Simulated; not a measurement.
# Si2Sn3: one candidate of a structure search, part 2 of 3

The task: take a trial cell of Si2Sn3 to zero force and stress.

DFT PBE, scalar-relativistic, plane waves, PAW. The steps go on from the part before.

## 3. A loose first relaxation

Contents of input.yaml:

```yaml
crystal:
  lattice:
    - [1.59424484, 0.92043769, 13.01695462]
    - [-1.59424484, 0.92043769, 13.01695462]
    - [0.0, -1.84087538, 13.01695462]
  atoms:
    - { symbol: Si, position: [0.2, 0.2, 0.2] }
    - { symbol: Si, position: [0.8, 0.8, 0.8] }
    - { symbol: Sn, position: [0.4, 0.4, 0.4] }
    - { symbol: Sn, position: [0.0, 0.0, 0.0] }
    - { symbol: Sn, position: [0.6, 0.6, 0.6] }
basis:
  ecutwfc: 420
kpoints:
  mp_grid: { grid: [6, 6, 6] }
hamiltonian:
  xc: pbe
scf:
  occupations: { method: gaussian, width: 0.1 }
  lower_state_search: "off"
output:
  forces: true
  stress: true
  eigenvalues: true
relax:
  adjacent_minimum: "off"
  f_tol: 0.04
  max_steps: 70
  cell: { stress_tol: 0.4 }
```

Run with:

```
dft run input.yaml --threads 1 --pin off --max-ram 2560MiB --backend cpu --events-out ev --progress --plain --runs-dir out
```

Log:

```text
Warning: RAYON_NUM_THREADS=1 ignored (pool sized by the plan → 1); use --threads N
basis.fft_grid_basis auto: the FFT boxes are laid along the combinations [[1, 0, -1], [0, 1, -1], [0, 0, 1]] of the cell's own vectors, 3.188, 3.188 and 13.146 Å long. The dense box has 24×24×90 points. Along the cell's own vectors, as sized, it would have 90×90×90, 14.06 times as many. Of the 12 symmetry operations that the crystal satisfies within crystal.symmetry.tolerance (time reversal apart; of a slab, those that keep its plane) the dense box along the cell's own vectors carries 12, and the one as laid loses 8 of those. basis.fft_grid_basis: typed keeps the cell's own vectors: state it where this run's energies or levels are differenced outside the engine with another run's, or held beside a run that keeps those vectors.
Engine: dft, x86_64-unknown-linux-gnu
Pseudopotentials: kind: paw
Pseudopotential: Si, paw, valence charge 4, recommended cutoff 420 eV (normal), Si.paw
Pseudopotential: Sn, paw, valence charge 14, recommended cutoff 420 eV (normal), Sn.paw
Functional definition: PBE
  parameter kappa = 0.804
  parameter beta = 0.06672455060314922
  exchange = pbe_x(kappa = kappa, mu = beta*pi^2/3)
  correlation = pbe_c(beta = beta)
Crystal: 5 atoms, lattice volume = 114.607 Å³
Basis set: ecut = 420 eV, 2263 PW (Γ), FFT grids on a1−a3, a2−a3, a3, exchange–correlation on 48×48×180 points (8 copies of the dense FFT grid, shifted against one another)
Bands: 30, of which v1, the nominal top of the filled ones, is band 25 counted from 1 (24 counted from 0)
Symmetry: 12 space group operations
Space group: R-3m (ITA 166), of the structure as read, at distance tolerance 4.9e-5 Å
k-points: 32 of 216
Non-local potential: Si, projectors of the file, l = 0: 2, l = 1: 2, l = 2: 2
Non-local potential: Sn, projectors of the file, l = 0: 2, l = 1: 2, l = 2: 2, l = 3: 2
PAW form: soft (Blöchl's): semilocal exchange-correlation on the pseudo side does not see the compensation charge
PAW one-centre angular grid: Si, 110 points (default); XC on 64 Gauss nodes
PAW one-centre angular grid: Sn, 590 points (default); XC on 64 Gauss nodes
Initial density: superposition of atomic densities (neutral atoms: chi_scale 0, normalization atom), corrected by the library's trained network
Initial wavefunctions: pseudopotential atomic-orbital guess
Functional: x = pbe(κ = 0.804, μ = 0.2195149727645171), c = pbe(β = 0.06672455060314922)
SCF iter   1: F=—  HF=-19341.237965 eV  |F-HF|=—  |Δ(HF+E_count)|=         —  Δρ=3.58e-3  dr2=4.27e-1  ethr=1.77e-3  ⟨swp⟩=8.7  Hψ=10233  notcnv=0  defer=3
automatic band count: the SCF goes on with 35 bands, as 30 were too few: the levels above may hold too much charge
preconditioner: auto → Kerker (q_TF=auto, 2.376 Å⁻¹)  [metal: Δε(μ)=0.028 eV  Ē_g=18.266 eV  σ=0.100 eV  W_gap=0.16  n_scr=26 (ndim 8)  ℏωp=24.5 eV  f_vac=0.000  D(μ)=4.04/eV (n_scr^D=34)]
SCF iter   2: F=—  HF=-19341.223218 eV  |F-HF|=—  |Δ(HF+E_count)|=   1.47e-2  Δρ=1.59e-3  dr2=7.81e-2  ethr=8.54e-4  ⟨swp⟩=1.0  Hψ=1376  notcnv=0  defer=5
SCF iter   3: F=—  HF=-19341.220743 eV  |F-HF|=—  |Δ(HF+E_count)|=   2.48e-3  Δρ=4.12e-4  dr2=5.28e-4  ethr=1.56e-4  ⟨swp⟩=1.0  Hψ=1000  notcnv=0  defer=5
SCF iter   4: F=—  HF=-19341.220627 eV  |F-HF|=—  |Δ(HF+E_count)|=   1.16e-4  Δρ=2.10e-4  dr2=2.22e-4  ethr=1.06e-6  ⟨swp⟩=2.3  Hψ=1799  notcnv=0  defer=5
SCF iter   5: F=—  HF=-19341.220619 eV  |F-HF|=—  |Δ(HF+E_count)|=   7.40e-6  Δρ=1.08e-4  dr2=5.37e-5  ethr=4.44e-7  ⟨swp⟩=1.0  Hψ=1000  notcnv=0  defer=5
SCF iter   6: F=—  HF=-19341.220629 eV  |F-HF|=—  |Δ(HF+E_count)|=   9.55e-6  Δρ=3.53e-5  dr2=7.81e-6  ethr=1.07e-7  ⟨swp⟩=1.0  Hψ=1006  notcnv=0  defer=5
SCF iter   7: F=—  HF=-19341.220628 eV  |F-HF|=—  |Δ(HF+E_count)|=   3.40e-7  Δρ=9.46e-6  dr2=4.69e-7  ethr=1.56e-8  ⟨swp⟩=1.0  Hψ=1000  notcnv=0  defer=5
SCF iter   8: F=-19341.220628 eV  HF=-19341.220628 eV  |F-HF|=3.10e-9  |Δ(HF+E_count)|=   1.88e-8  Δρ=1.39e-6  dr2=4.57e-9  ethr=2.00e-10  ⟨swp⟩=10.4  Hψ=4684  notcnv=0
SCF 1 converged in 8 iterations: F = -19341.220628 eV  dr2 = 4.57e-9
relax step   1: F+E_penalty+E_count = -19341.22062841 eV  Δ(F+E_penalty+E_count) = +0.000e0 eV  max|allowed force component| = 1.120e0 eV/Å  Δτ_max = 0.0000 Å  P = +3.056 GPa  Ω = 114.607 Å³  (8 SCF iters, dr2 threshold 1.00e-7 eV, accepted)
Crystal: 5 atoms, lattice volume = 118.883 Å³
Basis set: ecut = 420 eV, 2365 PW (Γ), FFT grids on a1−a3, a2−a3, a3, exchange–correlation on 48×48×180 points (8 copies of the dense FFT grid, shifted against one another)
Bands: 35, of which v1, the nominal top of the filled ones, is band 25 counted from 1 (24 counted from 0)
Initial density: handed on by an earlier stage of this run
Initial wavefunctions: those handed on with the density
iter 1 solved again at ethr=1.55e-3 eV; its pass at ethr=3.10e-3 eV (dr2=7.73e-1 eV) is discarded
SCF iter   1: F=—  HF=-19341.854628 eV  |F-HF|=—  |Δ(HF+E_count)|=         —  Δρ=6.11e-3  dr2=7.72e-1  ethr=1.55e-3  ⟨swp⟩=1.0  Hψ=6783  notcnv=0
preconditioner: auto → Kerker (q_TF=auto, 2.362 Å⁻¹)  [metal: Δε(μ)=0.091 eV  Ē_g=18.123 eV  σ=0.100 eV  W_gap=0.48  n_scr=26 (ndim 8)  ℏωp=24.1 eV  f_vac=0.000  D(μ)=1.77/eV (n_scr^D=6)]
SCF iter   2: F=—  HF=-19341.826184 eV  |F-HF|=—  |Δ(HF+E_count)|=   2.84e-2  Δρ=3.65e-3  dr2=2.90e-1  ethr=1.54e-3  ⟨swp⟩=1.0  Hψ=1120  notcnv=0
SCF iter   3: F=—  HF=-19341.810394 eV  |F-HF|=—  |Δ(HF+E_count)|=   1.58e-2  Δρ=6.44e-4  dr2=8.09e-4  ethr=5.80e-4  ⟨swp⟩=1.5  Hψ=1149  notcnv=0
SCF iter   4: F=—  HF=-19341.810350 eV  |F-HF|=—  |Δ(HF+E_count)|=   4.36e-5  Δρ=1.84e-4  dr2=3.09e-4  ethr=1.62e-6  ⟨swp⟩=2.4  Hψ=1567  notcnv=0  defer=1
SCF iter   5: F=—  HF=-19341.810327 eV  |F-HF|=—  |Δ(HF+E_count)|=   2.26e-5  Δρ=5.57e-5  dr2=2.58e-5  ethr=6.17e-7  ⟨swp⟩=1.0  Hψ=1101  notcnv=0  defer=1
SCF iter   6: F=—  HF=-19341.810326 eV  |F-HF|=—  |Δ(HF+E_count)|=   1.49e-6  Δρ=2.06e-5  dr2=2.64e-6  ethr=5.16e-8  ⟨swp⟩=1.3  Hψ=1154  notcnv=0  defer=1
SCF iter   7: F=-19341.810326 eV  HF=-19341.810326 eV  |F-HF|=2.46e-8  |Δ(HF+E_count)|=   6.19e-8  Δρ=5.16e-6  dr2=5.14e-8  ethr=1.00e-9  ⟨swp⟩=7.8  Hψ=4719  notcnv=0
SCF 2 converged in 7 iterations: F = -19341.810326 eV  dr2 = 5.14e-8
relax step   2: F+E_penalty+E_count = -19341.81032581 eV  Δ(F+E_penalty+E_count) = -5.897e-1 eV  max|allowed force component| = 9.205e-1 eV/Å  Δτ_max = 0.1949 Å  P = -0.785 GPa  Ω = 118.883 Å³  energy of the carried Pulay correction = -9.840e-4 eV  (7 SCF iters, dr2 threshold 5.00e-7 eV, accepted)
Crystal: 5 atoms, lattice volume = 117.037 Å³
Basis set: ecut = 420 eV, 2335 PW (Γ), FFT grids on a1−a3, a2−a3, a3, exchange–correlation on 48×48×180 points (8 copies of the dense FFT grid, shifted against one another)
iter 1 solved again at ethr=4.48e-4 eV; its pass at ethr=3.10e-3 eV (dr2=2.24e-1 eV) is discarded
SCF iter   1: F=—  HF=-19342.405670 eV  |F-HF|=—  |Δ(HF+E_count)|=         —  Δρ=5.98e-3  dr2=2.31e-1  ethr=4.48e-4  ⟨swp⟩=1.3  Hψ=7237  notcnv=0
preconditioner: auto → Kerker (q_TF=auto, 2.368 Å⁻¹)  [metal: Δε(μ)=0.019 eV  Ē_g=18.236 eV  σ=0.100 eV  W_gap=0.10  n_scr=26 (ndim 8)  ℏωp=24.3 eV  f_vac=0.000  D(μ)=2.56/eV (n_scr^D=8)]
SCF iter   2: F=—  HF=-19342.387614 eV  |F-HF|=—  |Δ(HF+E_count)|=   1.81e-2  Δρ=3.83e-3  dr2=9.87e-2  ethr=4.48e-4  ⟨swp⟩=1.0  Hψ=1120  notcnv=0
SCF iter   3: F=—  HF=-19342.374912 eV  |F-HF|=—  |Δ(HF+E_count)|=   1.27e-2  Δρ=4.54e-4  dr2=3.55e-4  ethr=1.97e-4  ⟨swp⟩=1.8  Hψ=1205  notcnv=0
SCF iter   4: F=—  HF=-19342.375057 eV  |F-HF|=—  |Δ(HF+E_count)|=   1.45e-4  Δρ=1.36e-4  dr2=4.78e-5  ethr=7.10e-7  ⟨swp⟩=2.0  Hψ=1542  notcnv=0
SCF iter   5: F=—  HF=-19342.375055 eV  |F-HF|=—  |Δ(HF+E_count)|=   2.43e-6  Δρ=3.96e-5  dr2=4.40e-6  ethr=9.56e-8  ⟨swp⟩=2.1  Hψ=1854  notcnv=0
SCF iter   6: F=-19342.375054 eV  HF=-19342.375054 eV  |F-HF|=2.83e-7  |Δ(HF+E_count)|=   6.43e-7  Δρ=1.33e-5  dr2=3.52e-7  ethr=1.00e-9  ⟨swp⟩=8.8  Hψ=5546  notcnv=0
SCF 3 converged in 6 iterations: F = -19342.375054 eV  dr2 = 3.52e-7
relax step   3: F+E_penalty+E_count = -19342.37505414 eV  Δ(F+E_penalty+E_count) = -5.647e-1 eV  max|allowed force component| = 7.944e-1 eV/Å  Δτ_max = 0.1951 Å  P = -0.616 GPa  Ω = 117.037 Å³  energy of the carried Pulay correction = -5.638e-4 eV  (6 SCF iters, dr2 threshold 5.00e-7 eV, accepted)
[... from here on, the SCF cycles and remarks between the steps are left out ...]
relax step   4: F+E_penalty+E_count = -19342.51589778 eV  Δ(F+E_penalty+E_count) = -1.408e-1 eV  max|allowed force component| = 2.874e-1 eV/Å  Δτ_max = 0.1979 Å  P = +2.240 GPa  Ω = 115.401 Å³  energy of the carried Pulay correction = -1.855e-4 eV  (9 SCF iters, dr2 threshold 5.00e-7 eV, accepted)
relax step   5: F+E_penalty+E_count = -19342.59233520 eV  Δ(F+E_penalty+E_count) = -7.644e-2 eV  max|allowed force component| = 2.759e-1 eV/Å  Δτ_max = 0.0559 Å  P = +1.139 GPa  Ω = 118.198 Å³  energy of the carried Pulay correction = -8.288e-4 eV  (6 SCF iters, dr2 threshold 5.00e-7 eV, accepted)
relax step   6: F+E_penalty+E_count = -19342.82556115 eV  Δ(F+E_penalty+E_count) = -2.332e-1 eV  max|allowed force component| = 2.040e-1 eV/Å  Δτ_max = 0.1953 Å  P = +0.165 GPa  Ω = 122.781 Å³  energy of the carried Pulay correction = -1.850e-3 eV  (7 SCF iters, dr2 threshold 5.00e-7 eV, accepted)
relax step   7: F+E_penalty+E_count = -19342.94182614 eV  Δ(F+E_penalty+E_count) = -1.163e-1 eV  max|allowed force component| = 1.254e-1 eV/Å  Δτ_max = 0.1938 Å  P = +0.120 GPa  Ω = 124.829 Å³  energy of the carried Pulay correction = -2.294e-3 eV  (7 SCF iters, dr2 threshold 5.00e-7 eV, accepted)
relax step   8: F+E_penalty+E_count = -19342.99388732 eV  Δ(F+E_penalty+E_count) = -5.206e-2 eV  max|allowed force component| = 5.338e-1 eV/Å  Δτ_max = 0.0889 Å  P = -0.435 GPa  Ω = 126.307 Å³  energy of the carried Pulay correction = -2.610e-3 eV  (6 SCF iters, dr2 threshold 5.00e-7 eV, accepted)
relax step   9: F+E_penalty+E_count = -19343.05639274 eV  Δ(F+E_penalty+E_count) = -6.251e-2 eV  max|allowed force component| = 1.635e-1 eV/Å  Δτ_max = 0.1198 Å  P = -1.234 GPa  Ω = 126.188 Å³  energy of the carried Pulay correction = -2.585e-3 eV  (6 SCF iters, dr2 threshold 5.00e-7 eV, accepted)
relax step  10: F+E_penalty+E_count = -19343.08011959 eV  Δ(F+E_penalty+E_count) = -2.373e-2 eV  max|allowed force component| = 4.193e-1 eV/Å  Δτ_max = 0.0601 Å  P = -0.395 GPa  Ω = 124.946 Å³  energy of the carried Pulay correction = -2.319e-3 eV  (6 SCF iters, dr2 threshold 5.00e-7 eV, accepted)
relax step  11: F+E_penalty+E_count = -19343.21317602 eV  Δ(F+E_penalty+E_count) = -1.331e-1 eV  max|allowed force component| = 2.173e-1 eV/Å  Δτ_max = 0.1281 Å  P = +0.216 GPa  Ω = 121.578 Å³  energy of the carried Pulay correction = -1.586e-3 eV  (6 SCF iters, dr2 threshold 5.00e-7 eV, accepted)
relax step  12: F+E_penalty+E_count = -19343.25868837 eV  Δ(F+E_penalty+E_count) = -4.551e-2 eV  max|allowed force component| = 4.277e-1 eV/Å  Δτ_max = 0.1223 Å  P = +0.993 GPa  Ω = 119.071 Å³  energy of the carried Pulay correction = -1.027e-3 eV  (6 SCF iters, dr2 threshold 5.00e-7 eV, accepted)
relax step  13: F+E_penalty+E_count = -19343.27768560 eV  Δ(F+E_penalty+E_count) = -1.900e-2 eV  max|allowed force component| = 1.504e-1 eV/Å  Δτ_max = 0.0335 Å  P = -0.032 GPa  Ω = 120.681 Å³  energy of the carried Pulay correction = -1.387e-3 eV  (5 SCF iters, dr2 threshold 5.00e-7 eV, accepted)
relax step  14: F+E_penalty+E_count = -19343.28076575 eV  Δ(F+E_penalty+E_count) = -3.080e-3 eV  max|allowed force component| = 1.018e-2 eV/Å  Δτ_max = 0.0298 Å  P = +0.345 GPa  Ω = 119.441 Å³  energy of the carried Pulay correction = -1.110e-3 eV  (5 SCF iters, dr2 threshold 5.00e-7 eV, accepted)
relax step  15: F+E_penalty+E_count = -19343.28183191 eV  Δ(F+E_penalty+E_count) = -1.066e-3 eV  max|allowed force component| = 7.189e-3 eV/Å  Δτ_max = 0.0037 Å  P = +0.033 GPa  Ω = 120.043 Å³  energy of the carried Pulay correction = -1.245e-3 eV  (4 SCF iters, dr2 threshold 4.95e-7 eV, accepted)
relax step  16: F+E_penalty+E_count = -19343.31547789 eV  Δ(F+E_penalty+E_count) = -3.365e-2 eV  max|allowed force component| = 7.321e-3 eV/Å  Δτ_max = 0.0000 Å  P = +0.432 GPa  Ω = 120.043 Å³  stress off target by 6.79e-1 GPa  SCF on the basis re-selected at this cell (its energy is not comparable with the rows above)  (6 SCF iters)
relax step  17: F+E_penalty+E_count = -19343.32027513 eV  Δ(F+E_penalty+E_count) = -4.797e-3 eV  max|allowed force component| = 1.739e-2 eV/Å  Δτ_max = 0.0094 Å  P = +0.071 GPa  Ω = 120.777 Å³  energy of the carried Pulay correction = -1.289e-4 eV  (5 SCF iters, dr2 threshold 5.00e-7 eV, accepted)
iter 1 solved again at ethr=8.66e-7 eV; its pass at ethr=3.10e-3 eV (dr2=4.33e-4 eV) is discarded
SCF iter   1: F=—  HF=-19343.320430 eV  |F-HF|=—  |Δ(HF+E_count)|=         —  Δρ=1.60e-5  dr2=1.89e-7  ethr=8.66e-7  ⟨swp⟩=2.8  Hψ=8025  notcnv=0
eigensolver tolerance schedule: the retry pair's looser diagonalisation over-reported the residual by 2296.82 of it (diagonalisation noise at 1.79 of the residual, at the tolerance the schedule requests for it); recorded, not acted on — ethr = c·dr2/N_el stays at c = 1.0e-1
preconditioner: auto → Kerker (q_TF=auto, 2.355 Å⁻¹)  [metal: Δε(μ)=0.030 eV  Ē_g=18.407 eV  σ=0.100 eV  W_gap=0.16  n_scr=30 (ndim 8)  ℏωp=23.9 eV  f_vac=0.000  D(μ)=1.61/eV (n_scr^D=4)]
SCF iter   2: F=—  HF=-19343.320411 eV  |F-HF|=—  |Δ(HF+E_count)|=   1.87e-5  Δρ=8.31e-6  dr2=6.49e-8  ethr=3.77e-10  ⟨swp⟩=3.0  Hψ=2111  notcnv=0
SCF iter   3: F=—  HF=-19343.320411 eV  |F-HF|=—  |Δ(HF+E_count)|=   4.89e-8  Δρ=2.96e-6  dr2=1.69e-8  ethr=1.30e-10  ⟨swp⟩=1.0  Hψ=1132  notcnv=0
SCF iter   4: F=-19343.320411 eV  HF=-19343.320411 eV  |F-HF|=5.20e-10  |Δ(HF+E_count)|=   2.04e-9  Δρ=1.02e-6  dr2=9.57e-10  ethr=6.40e-12  ⟨swp⟩=5.0  Hψ=4479  notcnv=0
SCF 18 converged in 4 iterations: F = -19343.320411 eV  dr2 = 9.57e-10
relax step  18: F+E_penalty+E_count = -19343.32041138 eV  Δ(F+E_penalty+E_count) = -1.363e-4 eV  max|allowed force component| = 1.743e-2 eV/Å  Δτ_max = 0.0000 Å  P = +0.070 GPa  Ω = 120.777 Å³  stress off target by 9.62e-2 GPa  SCF on the basis re-selected at this cell (its energy is not comparable with the rows above)  (4 SCF iters)
basis re-selected at this cell: Δ(F+E_penalty+E_count) = -1.363e-4 eV, ΔP = -0.000 GPa vs the last step (what re-selecting the basis moved, of the pressure what is left beyond the Pulay correction that the steps carried, after the strain that the cell walked since its last selection, with what the two solves' SCF thresholds leave and, on support functions, any second-order correction that the steps lacked; it is no measure of the basis error at this ecutwfc). This SCF's stress stands 9.62e-2 GPa from its target on what of the cell is left free (relax.cell.stress_tol is 4.00e-1 GPa) and its largest allowed force component is 1.74e-2 eV/Å (relax.f_tol is 4.00e-2 eV/Å): within both
SCF converged after 4 iterations
Free energy (F): -19343.320411 eV
Harris-Foulkes:  -19343.320411 eV  (|F-HF|=5.20e-10)
Internal energy: -19343.312384 eV  (E = F + TS)
E sigma→0 (E₀):  -19343.316398 eV
Entropy (-TS):   -0.008027 eV (-1.605 meV/atom)
Fermi energy:    9.510997 eV
--- Per-component energies (eV) ---
  E_band       = -266.064968
  E_kinetic    = 636.994548
  E_local      = -3182.108404  (includes V_loc(G=0)·N_el)
  E_nonlocal   = -46.450413
  E_hartree    = 1885.220267
  E_xc         = -1258.606618
  E_vxc        = -381.836710  (∫ρ·V_xc dr)
  E_paw        = -13429.527275  (= ΣΔE_a)
  E_vpaw       = -1063.104642  (= ΣTr[D̂ρ^β])
  E_aug_tail   = 0.000012  (compensation charges beyond the density's cutoff)
  E_ewald      = -3948.834502
  E_smearing   = -0.008027  (= −TS)
  E_closure    = 0.000000  (closes the sum)
  Σ components = -19343.320411   (vs F -19343.320411, Δ=0.00e0)
--- Forces (eV/Å), atoms counted from 1 ---
  atom   1  Si     0.00000000     0.00000000     0.01572570
  atom   2  Si     0.00000000    -0.00000000    -0.01572570
  atom   3  Sn     0.00000000    -0.00000000    -0.01742600
  atom   4  Sn     0.00000000    -0.00000000    -0.00000000
  atom   5  Sn     0.00000000     0.00000000     0.01742600
  max |Σ_I F_I| component: 4.63e-18 eV/Å
--- Stress (GPa, compression-positive) ---
        0.057062      -0.000000      -0.000000
       -0.000000       0.057062       0.000000
       -0.000000       0.000000       0.096185
  P = ⅓ Tr σ = 0.0701 GPa (0.701 kbar)
--- Band table (eV; the first three rows and the last of 32) ---
  k-point 0: bands = ["-12.1048", "-12.1048", "-12.0558", "-12.0558", "-12.0443", "-12.0443", "-12.0429", "-12.0190", "-12.0058", "-12.0058", "-11.9777", "-11.9777", "-11.9652", "-11.9041", "-11.9041", "-2.4481", "-0.2694", "-0.0043", "4.0948", "4.9019", "8.9938", "8.9938", "11.2335", "11.2335", "11.3492", "11.5560", "12.4872", "12.9622", "12.9622", "13.0190", "13.0190", "14.1615", "15.5133", "15.5133", "15.8368"]
  k-point 1: bands = ["-12.1033", "-12.1010", "-12.0635", "-12.0521", "-12.0422", "-12.0317", "-12.0300", "-12.0164", "-12.0120", "-12.0113", "-11.9788", "-11.9736", "-11.9531", "-11.9150", "-11.9019", "-2.0753", "0.0410", "0.4522", "4.1848", "5.3449", "6.8247", "8.2243", "9.5096", "9.7343", "10.8335", "11.3248", "11.9577", "12.0426", "12.9442", "13.2953", "13.9331", "14.0915", "14.6058", "14.8120", "15.2519"]
  k-point 2: bands = ["-12.1023", "-12.0978", "-12.0724", "-12.0567", "-12.0404", "-12.0180", "-12.0130", "-12.0119", "-12.0034", "-12.0009", "-11.9824", "-11.9699", "-11.9406", "-11.9243", "-11.8986", "-0.9746", "0.9920", "1.7167", "3.2461", "5.0342", "6.2385", "6.9403", "7.3459", "7.3614", "9.3386", "10.1319", "10.3653", "11.6396", "12.0870", "13.0106", "13.1973", "13.5040", "14.1370", "15.0060", "16.2724"]
  k-point 31: bands = ["-12.1049", "-12.1049", "-12.0558", "-12.0558", "-12.0443", "-12.0443", "-12.0415", "-12.0210", "-12.0054", "-12.0054", "-11.9778", "-11.9778", "-11.9646", "-11.9043", "-11.9043", "-2.3956", "-0.9199", "1.6425", "1.8669", "7.8739", "7.9516", "8.9940", "8.9940", "11.2839", "11.2839", "11.9226", "12.3876", "12.3876", "13.6277", "14.1174", "14.1174", "14.6491", "14.6491", "15.3883", "15.6160"]
--- Relaxed structure (16 steps of the walk, 16 accepted, 2 SCFs on fresh bases) ---
  F+E_penalty+E_count = -19343.32041138 eV   max|allowed force component| = 1.743e-2 eV/Å   (the final SCF, on the basis selected at the relaxed cell)
  cell:  # Å, volume = 120.7771 Å³
    - [1.8923448169537158, 1.0925457894678168, 9.73628887901503]
    - [-1.8923448169537158, 1.0925457894678168, 9.73628887901503]
    - [-7.155933657109125e-32, -2.185091578935638, 9.73628887901503]
  atoms:
    - { symbol: Si, position: [0.1837906069391299, 0.1837906069391299, 0.18379060693912985] }
    - { symbol: Si, position: [0.8162093930608704, 0.8162093930608704, 0.8162093930608701] }
    - { symbol: Sn, position: [0.414840391770194, 0.414840391770194, 0.4148403917701939] }
    - { symbol: Sn, position: [5.686035671863161e-19, 5.686035671863157e-19, 5.686035671863132e-19] }
    - { symbol: Sn, position: [0.5851596082298062, 0.5851596082298062, 0.585159608229806] }
```

Wall time 6.1 min (1 thread of Intel Xeon at 2.50GHz (Skylake/Cascade Lake), shared host); peak memory 0.46 GiB.

Relaxation path:

```
step  energy from step 1 (eV/cell)  largest force component (eV/Å)  pressure (GPa)  volume (Å³)
   1                        0.0000                          1.1198            3.06       114.61
   2                       -0.5897                          0.9205           -0.78       118.88
   3                       -1.1544                          0.7944           -0.62       117.04
   4                       -1.2953                          0.2874            2.24       115.40
   5                       -1.3717                          0.2759            1.14       118.20
   6                       -1.6049                          0.2040            0.16       122.78
   7                       -1.7212                          0.1254            0.12       124.83
   8                       -1.7733                          0.5338           -0.43       126.31
   9                       -1.8358                          0.1635           -1.23       126.19
  10                       -1.8595                          0.4193           -0.40       124.95
  11                       -1.9925                          0.2173            0.22       121.58
  12                       -2.0381                          0.4277            0.99       119.07
  13                       -2.0571                          0.1504           -0.03       120.68
  14                       -2.0601                          0.0102            0.35       119.44
  15                       -2.0612                          0.0072            0.03       120.04
  16                       -2.0949                          0.0073            0.43       120.04
  17                       -2.0996                          0.0174            0.07       120.78
  18                       -2.0998                          0.0174            0.07       120.78
```

Step 1 is the start. Steps 16, 18 each repeat the geometry before them on a plane-wave basis chosen anew, so the energy can jump there without any move.

Lengths and angles in the start's conventional setting:

|  | before | after | change |
| --- | --- | --- | --- |
| a (Å) | 3.188 | 3.785 | +18.7 % |
| b (Å) | 3.188 | 3.785 | +18.7 % |
| c (Å) | 39.051 | 29.209 | -25.2 % |
| volume (Å³/atom) | 22.92 | 24.16 | +5.4 % |
| shortest distance (Å) | 3.188 | 2.403 | -24.6 % |
| space group (0.01 Å) | R-3m | R-3m | same |

The run keeps the 12 symmetry operations of the start, so it could not have lowered the symmetry.

[end of part 2 of 3]
